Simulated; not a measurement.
# InReP3: one candidate structure, part 2 of 2

Aim: relax InReP3 from this start, cubic perovskite type (Pm-3m, No. 221), and see where it ends.

DFT PBE, scalar-relativistic, plane waves, PAW. The steps go on from the part before.

### 4 Full relaxation

File input.yaml:

```yaml
crystal:
  lattice:
    - [4.6977428939, 0.0, 0.0]
    - [0.0, 4.6977428939, 0.0]
    - [0.0, 0.0, 4.6977428939]
  atoms:
    - { symbol: In, position: [0.0, 0.0, 0.0] }
    - { symbol: Re, position: [0.5, 0.5, 0.5] }
    - { symbol: P, position: [0.0, 0.5, 0.5] }
    - { symbol: P, position: [0.5, 0.0, 0.5] }
    - { symbol: P, position: [0.5, 0.5, 0.0] }
basis:
  ecutwfc: 420
kpoints:
  mp_grid: { grid: [8, 8, 8] }
hamiltonian:
  xc: pbe
scf:
  occupations: { method: gaussian, width: 0.1 }
output:
  forces: true
  stress: true
  eigenvalues: true
relax:
  adjacent_minimum: "off"
  f_tol: 0.01
  max_steps: 80
  cell: { stress_tol: 0.05 }
```

The run is started by

```
> dft run input.yaml --threads 1 --pin off --max-ram 2560MiB --backend cpu --events-out ev --progress --plain --runs-dir out
```

Standard output, cut to the lines that bear on the results:

```text
Warning: RAYON_NUM_THREADS=1 ignored (pool sized by the plan → 1); use --threads N
[...]
Pseudopotentials: kind: paw
Pseudopotential: In, paw, valence charge 13, recommended cutoff 420 eV (normal), In.paw
Pseudopotential: Re, paw, valence charge 15, recommended cutoff 420 eV (normal), Re.paw
Pseudopotential: P, paw, valence charge 5, recommended cutoff 420 eV (normal), P.paw
Functional definition: PBE
[...]
Crystal: 5 atoms, lattice volume = 103.673 Å³
Basis set: ecut = 420 eV, 2007 PW (Γ), exchange–correlation on 64×64×64 points (8 copies of the dense FFT grid, shifted against one another)
Bands: 27, of which v1, the nominal top of the filled ones, is band 22 counted from 1 (21 counted from 0)
Symmetry: 48 space group operations
Space group: Pm-3m (ITA 221), of the structure as read, at distance tolerance 4.7e-5 Å
k-points: 35 of 512
[...]
       -0.037261       0.000000      -0.000000
        0.000000      -0.037261      -0.000000
       -0.000000      -0.000000      -0.037261
  P = ⅓ Tr σ = -0.0373 GPa (-0.373 kbar)
--- Band table (eV; the first three rows and the last of 35) ---
[... band rows left out ...]
[...]
--- Relaxed structure (2 steps of the walk, 2 accepted, 1 SCFs on fresh bases) ---
  F+E_penalty+E_count = -18730.67750720 eV   max|allowed force component| = 1.091e-29 eV/Å   (the final SCF, on the basis selected at the relaxed cell)
  cell:  # Å, volume = 104.0236 Å³
    - [4.703024697900926, -3.209883240645393e-35, -2.4074124304840445e-35]
    - [-3.209883240645393e-35, 4.703024697900926, 8.024708101613482e-36]
    - [-2.4074124304840445e-35, 8.024708101613482e-36, 4.703024697900926]
  atoms:
    - { symbol: In, position: [-4.4413331115432437e-36, -5.4662561372839935e-36, 8.541025214506239e-36] }
    - { symbol: Re, position: [0.5, 0.5, 0.5] }
    - { symbol: P, position: [6.832820171605014e-37, 0.5, 0.5] }
    - { symbol: P, position: [0.5, 3.074769077222246e-36, 0.5] }
    - { symbol: P, position: [0.5, 0.5, 1.7082050429012483e-36] }
```

Run time: 24 s. Hardware: 1 thread of Intel Xeon Platinum 8259CL at 2.50GHz (Skylake/Cascade Lake), shared host; peak memory 0.49 GiB.

Step by step:

| step | E - E(step 1) (eV/cell) | largest force component (eV/Å) | pressure (GPa) | volume (Å³) |
| --- | --- | --- | --- | --- |
| 1 | 0.0000 | 0.0000 | 0.30 | 103.67 |
| 2 | -0.0002 | 0.0000 | -0.04 | 104.02 |
| 3 | -0.0003 | 0.0000 | -0.04 | 104.02 |

Step 1 is the start. Step 3 repeats the geometry before it on a plane-wave basis chosen anew for that cell, so its energy need not be comparable with the rows above.

|  | before | after | change |
| --- | --- | --- | --- |
| a (Å) | 4.698 | 4.703 | +0.1 % |
| b (Å) | 4.698 | 4.703 | +0.1 % |
| c (Å) | 4.698 | 4.703 | +0.1 % |
| volume (Å³/atom) | 20.73 | 20.80 | +0.3 % |
| shortest distance (Å) | 2.349 | 2.352 | +0.1 % |
| space group (0.01 Å) | Pm-3m | Pm-3m | same |

Forces and stress were held to the start's 48 operations: a distortion of lower symmetry was not tested.

### 5 Variant: mp_grid.shift [0.5, 0.5, 0.5], occupations.method tetrahedron, width left out

File input.yaml:

```yaml
crystal:
  lattice:
    - [4.7030246979, 0.0, 0.0]
    - [0.0, 4.7030246979, 0.0]
    - [0.0, 0.0, 4.7030246979]
  atoms:
    - { symbol: In, position: [0.0, 0.0, 0.0] }
    - { symbol: Re, position: [0.5, 0.5, 0.5] }
    - { symbol: P, position: [0.0, 0.5, 0.5] }
    - { symbol: P, position: [0.5, 0.0, 0.5] }
    - { symbol: P, position: [0.5, 0.5, 0.0] }
basis:
  ecutwfc: 420
kpoints:
  mp_grid: { grid: [8, 8, 8], shift: [0.5, 0.5, 0.5] }
hamiltonian:
  xc: pbe
scf:
  occupations: { method: tetrahedron }
output:
  forces: true
  eigenvalues: true
  stress: true
```

The run is started by

```
> dft run input.yaml --threads 1 --pin off --max-ram 2560MiB --backend cpu --events-out ev --progress --plain --runs-dir out
```

Standard output, cut to the lines that bear on the results:

```text
Warning: output.forces, output.stress, relax.cell or npt_langevin: where a Kohn–Sham band that disperses or a degenerate level is filled in part under the method tetrahedron, the forces or the stress that this run publishes need not agree with its energy (scf.occupations.method in the [...]
Warning: RAYON_NUM_THREADS=1 ignored (pool sized by the plan → 1); use --threads N
[...]
[... 5 set-up lines as earlier in the session ...]
[...]
Crystal: 5 atoms, lattice volume = 104.024 Å³
Basis set: ecut = 420 eV, 2007 PW (Γ), exchange–correlation on 64×64×64 points (8 copies of the dense FFT grid, shifted against one another)
Bands: 27, of which v1, the nominal top of the filled ones, is band 22 counted from 1 (21 counted from 0)
[... 1 set-up line as earlier in the session ...]
[...]
SCF converged after 8 iterations
Stability not checked: this state was not tested for a lower state beside it, because cold or Methfessel-Paxton smearing, or corrected tetrahedra, fill the levels in a way that the test cannot read (fill_not_monotonic; see scf.lower_state_search)
Free energy (F): -18730.648584 eV
[...]
E sigma→0 (E₀):  -18730.648584 eV
Entropy (-TS):   -0.000084 eV (-0.017 meV/atom)
Fermi energy:    9.864868 eV
[...]
--- Forces (eV/Å), atoms counted from 1 ---
  atom   1  In     0.00000000     0.00000000    -0.00000000
  atom   2  Re     0.00000000    -0.00000000     0.00000000
  atom   3  P      0.00000000    -0.00000000     0.00000000
  atom   4  P      0.00000000     0.00000000     0.00000000
  atom   5  P      0.00000000     0.00000000     0.00000000
[...]
--- Stress (GPa, compression-positive) ---
        0.197338       0.000000       0.000000
        0.000000       0.197338       0.000000
        0.000000       0.000000       0.197338
  P = ⅓ Tr σ = 0.1973 GPa (1.973 kbar)
--- Band table (eV; the first three rows and the last of 20) ---
[... band rows left out ...]
[...]
```

It took 5.4 s on 1 thread of Intel Xeon Platinum 8259CL at 2.50GHz (Skylake/Cascade Lake), shared host; peak memory 0.43 GiB.

| run | ending | energy change | pressure (GPa) | gap (eV) | force (eV/Å) | cycles | time |
| --- | --- | --- | --- | --- | --- | --- | --- |
| step 4 | converged | 0 | 0.0 | 0.00 | 0.00 | - | 24 s |
| variant | converged | +3.3 meV/atom (σ→0) | 0.2 | 0.00 | 0.00 | 8 | 5.4 s |

Changing the k-point mesh and smearing moves the energy by +3.3 meV/atom (σ→0 values). More than one kind of setting changed, and this run alone doesn't tell their shares apart.

### 6 Results

This closing draws on all 2 parts. Changes of volume or cell count from the first structure of part 1.

Formation energies count from the elements, computed with the same settings in runs not shown here.

| quantity | value |
| --- | --- |
| cell | a = 4.703 Å, b = 4.703 Å, c = 4.703 Å, α = 90.00°, β = 90.00°, γ = 90.00° |
| space group | Pm-3m (No. 221) |
| volume | 20.80 Å³/atom |
| gap on the mesh | none (metal) |
| formation energy from the elements | +0.456 eV/atom |

What this shows: The space group stayed Pm-3m, and from the first guess the volume went from 17.11 to 20.80 Å³/atom. The formation energy of +0.46 eV/atom is positive, so the elements lie lower than this structure; another structure of the compound can lie lower. Spin-orbit coupling is left out for Re.
